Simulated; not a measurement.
**TlCuO2 (I-III-VI2 ordering on wurtzite lattice): optical response by level**

How does TlCuO2 (I-III-VI2 ordering on wurtzite lattice) absorb light if electrons and holes don't interact? The runs, in order: optics with PBE on 6×6×4; optics with r2SCAN on 6×6×4.

Computed with an electronic-structure code (plane waves, PAW; no local fields, no excitons, unless a step's input says otherwise).

3 further runs of the same task are left out: 3 that didn't finish.

**1. The system as given**

Symmetry: P3m1, No. 156, trigonal system. Conventional cell: a = 3.449 Å, b = 3.449 Å, c = 5.647 Å, α = 90.00°, β = 90.00°, γ = 120.00°. Cu (site symmetry 3m) has 4 O at 2.02 to 2.04 Å as nearest neighbours. Around Tl (site symmetry 3m) lie 4 O at 2.23 to 2.26 Å. O (site symmetry 3m) has 1 Cu at 2.04 Å and 3 Tl at 2.23 Å as nearest neighbours. O (site symmetry 3m) is surrounded by 3 Cu at 2.02 Å and 1 Tl at 2.26 Å.

Coordinates:

```cif
data_structure
_symmetry_space_group_name_H-M 'P3m1'
_symmetry_Int_Tables_number 156
_cell_length_a 3.4495
_cell_length_b 3.4495
_cell_length_c 5.6468
_cell_angle_alpha 90.000
_cell_angle_beta 90.000
_cell_angle_gamma 120.000
_cell_volume 58.19
loop_
_atom_site_label
_atom_site_type_symbol
_atom_site_symmetry_multiplicity
_atom_site_Wyckoff_symbol
_atom_site_fract_x
_atom_site_fract_y
_atom_site_fract_z
_atom_site_occupancy
Cu1 Cu 1 b 0.33333 0.66667 0.97863 1
Tl1 Tl 1 c 0.66667 0.33333 0.51634 1
O1 O 1 b 0.33333 0.66667 0.33934 1
O2 O 1 c 0.66667 0.33333 0.91569 1
```

The cell was relaxed beforehand with r2SCAN; those runs aren't shown. No spin polarisation is used; should the compound be magnetic, its bands and low-energy spectrum would differ. No run includes spin-orbit coupling, which matters for Tl.

**2. Optics, PBE**

The input, input.yaml:

```yaml
crystal:
  lattice:
    - [3.4494866904, 0.0, 0.0]
    - [-1.7247433452, 2.9873431039, 0.0]
    - [0.0, 0.0, 5.6468050436]
  atoms:
    - { symbol: Cu, position: [0.3333333333, 0.6666666667, -0.021367638] }
    - { symbol: Tl, position: [0.6666666667, 0.3333333333, 0.5163361986] }
    - { symbol: O, position: [0.3333333333, 0.6666666667, 0.3393429588] }
    - { symbol: O, position: [0.6666666667, 0.3333333333, 0.9156884806] }
kpoints:
  mp_grid: { grid: [6, 6, 4] }
hamiltonian:
  xc: pbe
scf:
  occupations: { method: fermi_dirac, width: 0.02 }
output:
  optics:
    e_range: [0, 12]
    de: 0.05
    sigma: 0.1
    bands: { spectra_wanted_up_to: 12 }
```

Started as:

```console
$ dft run input.yaml --threads 4 --pin off --max-ram 3686MiB --backend cpu --events-out ev --progress --plain --runs-dir out
```

Output:

```text
Warning: RAYON_NUM_THREADS=4 ignored (pool sized by the plan → 4); use --threads N
Engine: dft, x86_64-unknown-linux-gnu
Pseudopotentials: kind: paw
Pseudopotential: Cu, paw, valence charge 19, recommended cutoff 420 eV (normal), Cu.paw
Pseudopotential: Tl, paw, valence charge 13, recommended cutoff 420 eV (normal), Tl.paw
Pseudopotential: O, paw, valence charge 6, recommended cutoff 420 eV (normal), O.paw
Functional definition: PBE
  parameter kappa = 0.804
  parameter beta = 0.06672455060314922
  exchange = pbe_x(kappa = kappa, mu = beta*pi^2/3)
  correlation = pbe_c(beta = beta)
Crystal: 4 atoms, lattice volume = 58.189 Å³
Basis set: ecut = 420 eV, 1123 PW (Γ)
Bands: 27, of which v1, the nominal top of the filled ones, is band 22 counted from 1 (21 counted from 0)
Symmetry: 6 space group operations
Space group: P3m1 (ITA 156), of the structure as read, at distance tolerance 3.9e-5 Å
k-points: 24 of 144 (time reversal used)
Non-local potential: Cu, projectors of the file, l = 0: 3, l = 1: 2, l = 2: 3, l = 3: 1
Non-local potential: Tl, projectors of the file, l = 0: 2, l = 1: 2, l = 2: 2, l = 3: 1
Non-local potential: O, projectors of the file, l = 0: 2, l = 1: 2, l = 2: 1
PAW form: soft (Blöchl's): semilocal exchange-correlation on the pseudo side does not see the compensation charge
PAW one-centre angular grid: Cu, 590 points (default); XC on 64 Gauss nodes
PAW one-centre angular grid: Tl, 590 points (default); XC on 64 Gauss nodes
PAW one-centre angular grid: O, 110 points (default); XC on 64 Gauss nodes
Initial density: superposition of atomic densities (neutral atoms: chi_scale 0, normalization atom), corrected by the library's trained network
Initial wavefunctions: pseudopotential atomic-orbital guess
Functional: x = pbe(κ = 0.804, μ = 0.2195149727645171), c = pbe(β = 0.06672455060314922)
SCF iter   1: F=—  HF=-19200.867936 eV  |F-HF|=—  |Δ(HF+E_count)|=         —  Δρ=1.55e-2  dr2=1.06e-1  ethr=1.77e-3  ⟨swp⟩=5.9  Hψ=2768  notcnv=0
preconditioner: auto → LDOS  [metal: Δε(μ)=0.020 eV  Ē_g=12.095 eV  σ=0.020 eV  W_gap=0.23  n_scr=22 (ndim 8)  ℏωp=29.2 eV  f_vac=0.058  D(μ)=6.75/eV (n_scr^D=98)  β→1.0]
SCF iter   2: F=—  HF=-19200.862068 eV  |F-HF|=—  |Δ(HF+E_count)|=   5.87e-3  Δρ=8.15e-3  dr2=3.60e-2  ethr=2.41e-4  ⟨swp⟩=2.0  Hψ=939  notcnv=0  defer=7
SCF iter   3: F=—  HF=-19200.864151 eV  |F-HF|=—  |Δ(HF+E_count)|=   2.08e-3  Δρ=1.01e-2  dr2=4.65e-2  ethr=8.19e-5  ⟨swp⟩=2.0  Hψ=743  notcnv=0  defer=10
SCF iter   4: F=—  HF=-19200.860157 eV  |F-HF|=—  |Δ(HF+E_count)|=   3.99e-3  Δρ=3.40e-3  dr2=6.42e-3  ethr=8.19e-5  ⟨swp⟩=2.0  Hψ=742  notcnv=0  defer=10
SCF iter   5: F=—  HF=-19200.860589 eV  |F-HF|=—  |Δ(HF+E_count)|=   4.32e-4  Δρ=4.16e-3  dr2=7.68e-3  ethr=1.46e-5  ⟨swp⟩=2.0  Hψ=893  notcnv=0  defer=10
SCF iter   6: F=—  HF=-19200.859751 eV  |F-HF|=—  |Δ(HF+E_count)|=   8.39e-4  Δρ=1.08e-3  dr2=9.11e-4  ethr=1.46e-5  ⟨swp⟩=2.0  Hψ=845  notcnv=0  defer=10
SCF iter   7: F=—  HF=-19200.859598 eV  |F-HF|=—  |Δ(HF+E_count)|=   1.52e-4  Δρ=4.71e-4  dr2=1.63e-4  ethr=2.07e-6  ⟨swp⟩=1.6  Hψ=699  notcnv=0  defer=10
SCF iter   8: F=—  HF=-19200.859595 eV  |F-HF|=—  |Δ(HF+E_count)|=   3.89e-6  Δρ=2.47e-4  dr2=3.91e-5  ethr=3.71e-7  ⟨swp⟩=1.0  Hψ=638  notcnv=0  defer=10
SCF iter   9: F=—  HF=-19200.859612 eV  |F-HF|=—  |Δ(HF+E_count)|=   1.76e-5  Δρ=9.39e-5  dr2=4.63e-6  ethr=8.89e-8  ⟨swp⟩=1.0  Hψ=638  notcnv=0  defer=10
SCF iter  10: F=—  HF=-19200.859616 eV  |F-HF|=—  |Δ(HF+E_count)|=   4.21e-6  Δρ=2.98e-5  dr2=4.16e-7  ethr=1.05e-8  ⟨swp⟩=1.3  Hψ=737  notcnv=0  defer=10
SCF iter  11: F=—  HF=-19200.859613 eV  |F-HF|=—  |Δ(HF+E_count)|=   3.32e-6  Δρ=5.66e-6  dr2=1.37e-8  ethr=9.46e-10  ⟨swp⟩=2.5  Hψ=984  notcnv=0  defer=10
SCF iter  12: F=—  HF=-19200.859613 eV  |F-HF|=—  |Δ(HF+E_count)|=   8.31e-9  Δρ=5.85e-6  dr2=1.59e-8  ethr=3.11e-11  ⟨swp⟩=2.0  Hψ=883  notcnv=0  defer=10
SCF iter  13: F=—  HF=-19200.859613 eV  |F-HF|=—  |Δ(HF+E_count)|=  7.75e-10  Δρ=1.02e-6  dr2=5.84e-10  ethr=3.11e-11  ⟨swp⟩=1.9  Hψ=731  notcnv=0  defer=10
SCF iter  14: F=-19200.859613 eV  HF=-19200.859613 eV  |F-HF|=0.00e0  |Δ(HF+E_count)|=  8.37e-11  Δρ=1.89e-7  dr2=8.22e-12  ethr=1.00e-12  ⟨swp⟩=3.2  Hψ=2101  notcnv=0
SCF 1 converged in 14 iterations: F = -19200.859613 eV  dr2 = 8.22e-12
NSCF: frozen V_eff on 24 k-points
Optics k sum: 0 of 24 k-points
[...]
WARN: output.optics: on 1 of the rows wanted, those up to 12.000 eV, the energy-loss function is not bounded in the bands left out, and is left empty along some axis. In full: what the bands over the 41 summed would add to eps1, eps2 and the energy-loss function is held between a lower and an upper bound (8 Lanczos steps). eps1, eps2 and their loss function (loss_summed_bands) are given on every row as the summed bands alone make them. Along an axis, on a row where the two bounds hold the loss function to about 1 % of the greater of itself and 0.5 % of |1/eps|, its cell (loss_completed) is given, with the completed eps1 and eps2 that it is formed of (a cell that is left empty reads nan in the table and null in the record). The two bounds hold it so along every axis on 239 of the 240 rows up to 12.000 eV; on the other 1, the lowest at 0.050 eV, those cells are left empty along some axis; the steps ended with no row wanted left that a further step could bound, as where the summed bands' own error is too great, or, of a sum inside the cells of its k-points, where these part, or are assumed to part, too far in what the bands left out add (a denser output.optics.nscf_kmesh narrows that). The run works to bound the rows up to 12.000 eV and no higher ones: a peak of the loss function over that energy may be left empty with no warning. To have the run work for it, set output.optics.bands.spectra_wanted_up_to to a higher energy. perfect_screening_sum, loss_f_sum_n_eff and, beside carriers, perfect_screening_limit are those of loss_summed_bands: over the bounded function the two sums would run over rows that are not all bounded, and lack what the bands left out lay past the top of the energy grid. Bounded is said of the bands left out alone, which are those that the basis at basis.ecutwfc holds: it says nothing of that cutoff, of the k-point mesh, of what the sum inside its cells errs by (eps2_relative_error), of the factors of all_electron_strengths, nor of how far the SCF is converged. The bands left out are taken at the k-points, and what their mean over the points' cells stands off that by is in neither bound: the run's estimate of it, which the test of a row counts in, is 0.18 % of |eps| at the most among the values given; where the mean stood off by over 0.5 % the points' spread read 0.1 to 3 times that
SCF converged after 14 iterations
Free energy (F): -19200.859613 eV
Harris-Foulkes:  -19200.859613 eV  (|F-HF|=0.00e0)
Internal energy: -19200.851657 eV  (E = F + TS)
E sigma→0 (E₀):  -19200.855635 eV
Entropy (-TS):   -0.007956 eV (-1.989 meV/atom)
Fermi energy:    9.965910 eV
--- Per-component energies (eV) ---
  E_band       = -460.208725
  E_kinetic    = 983.510020
  E_local      = -6963.172582  (includes V_loc(G=0)·N_el)
  E_nonlocal   = 812.263384
  E_hartree    = 2980.096922
  E_xc         = -462.486717
  E_vxc        = -439.412143  (∫ρ·V_xc dr)
  E_paw        = -12153.792576  (= ΣΔE_a)
  E_vpaw       = -813.596167  (= ΣTr[D̂ρ^β])
  E_aug_tail   = 0.005094  (compensation charges beyond the density's cutoff)
  E_ewald      = -4397.275202
  E_smearing   = -0.007956  (= −TS)
  E_closure    = 0.000000  (closes the sum)
  Σ components = -19200.859613   (vs F -19200.859613, Δ=0.00e0)
--- Band table (eV; the first three rows and the last of 24) ---
  k-point 0: bands = ["-101.7593", "-59.1596", "-59.1497", "-59.1497", "-9.3948", "-8.5493", "-1.9271", "-1.9271", "-1.6277", "-1.3566", "-1.3566", "2.4368", "5.2634", "5.2634", "6.1120", "6.8752", "6.8752", "7.1337", "8.3846", "8.3846", "9.4224", "10.2453", "10.2453", "12.4973", "15.2825", "19.7883", "19.7883"]
  k-point 1: bands = ["-101.7593", "-59.1596", "-59.1497", "-59.1497", "-9.3583", "-8.5815", "-1.9276", "-1.9276", "-1.7047", "-1.3582", "-1.3582", "2.4874", "5.2754", "5.2754", "5.8529", "6.8721", "6.8721", "7.6916", "8.3953", "8.3953", "9.5462", "10.2283", "10.2283", "11.9853", "15.7841", "19.7001", "19.7001"]
  k-point 2: bands = ["-101.7593", "-59.1596", "-59.1497", "-59.1497", "-9.3183", "-8.6173", "-1.9281", "-1.9281", "-1.7783", "-1.3598", "-1.3598", "2.5283", "5.2872", "5.2872", "5.7190", "6.8683", "6.8683", "8.1353", "8.4064", "8.4064", "9.8143", "10.2108", "10.2108", "11.3654", "16.5138", "18.5215", "19.6161"]
  k-point 23: bands = ["-101.7592", "-59.1594", "-59.1512", "-59.1509", "-9.0439", "-8.3049", "-1.7766", "-1.5511", "-1.4691", "-1.3180", "-0.8513", "2.6989", "4.5906", "4.8719", "5.5451", "5.6218", "6.3936", "8.0037", "8.4159", "8.4708", "8.7627", "9.1791", "11.3007", "13.5155", "13.9393", "16.9198", "17.4998"]
```

Wall time 72 s (4 threads of Intel Xeon Platinum 8488C (Sapphire Rapids), shared host); peak memory 0.83 GiB.

optics.tsv begins:

```
# eps2_relative_error = 0.0016
# drude_weight_relative_error = 0.0107
# drude_damping_ev = 0e0
# drude_plasma_energy_squared_ev2(xx yy zz xy xz yz) = 5.043195 5.043195 1.183558 0.000000 0.000000 -0.000000
# drude_plasma_energy_ev(xx yy zz) = 2.245706 2.245706 1.087915
# f_sum_n_eff(xx yy zz) = 17.055827 17.055827 16.881432 of n_electrons = 44.000000
# n_bands = 41
# n_bands_set_by = photon_energy
# valid_up_to_ev = 20.866988
```

The dielectric function from optics.tsv (yy equals xx), one row in 8 (narrow peaks fall between the rows):

```
E (eV)  ε₂ xx  ε₂ zz     ε₁ xx    ε₁ zz
  0.05  63.00  11.17  -1907.60  -427.06
  0.45  16.58  14.77    -17.39    17.62
  0.85   5.57  20.48     -1.73    13.89
  1.25  18.74  21.23     11.95     5.07
  1.65  10.45  13.18     -2.68    -1.38
  2.05   4.74   5.86     -2.45    -1.69
  2.45   3.01   4.56     -0.91    -0.60
  2.85   0.77   1.01      0.62     2.04
  3.25   1.02   2.54      3.11     5.02
  3.65   2.01   3.54      3.97     5.94
  4.05   2.92   6.93      3.95     5.86
  4.45   4.11   8.86      3.22     2.96
  4.85   3.28   7.64      2.15    -0.17
  5.25   2.31   4.98      2.49    -1.14
  5.65   2.33   3.59      2.91    -0.64
  6.05   2.53   2.89      3.47    -0.59
  6.45   3.83   1.65      3.01    -0.10
  6.85   2.68   1.34      2.71     1.32
  7.25   3.75   2.15      3.17     1.87
  7.65   3.99   2.86      2.41     1.48
  8.05   4.28   2.48      1.48     1.13
  8.45   3.38   2.26      1.37     1.30
  8.85   3.22   2.72      1.35     1.72
  9.25   3.01   2.80      1.39     0.46
  9.65   4.03   1.97      2.21     0.83
 10.05   4.29   2.10     -1.01     1.28
 10.45   2.78   2.25     -0.04     1.21
 10.85   2.46   2.52     -0.11     1.13
 11.25   1.75   2.02      0.44     1.16
 11.65   2.15   3.08      1.14     1.65
```

Tallest peaks of ε₂ (mean of the periodic axes): 61.4 at 0.10 eV, 15.9 at 0.60 eV, 22.0 at 1.30 eV. The bands are partly filled, so the low end hangs on the mesh and the damping.

(Continued in part 2 of 2.)
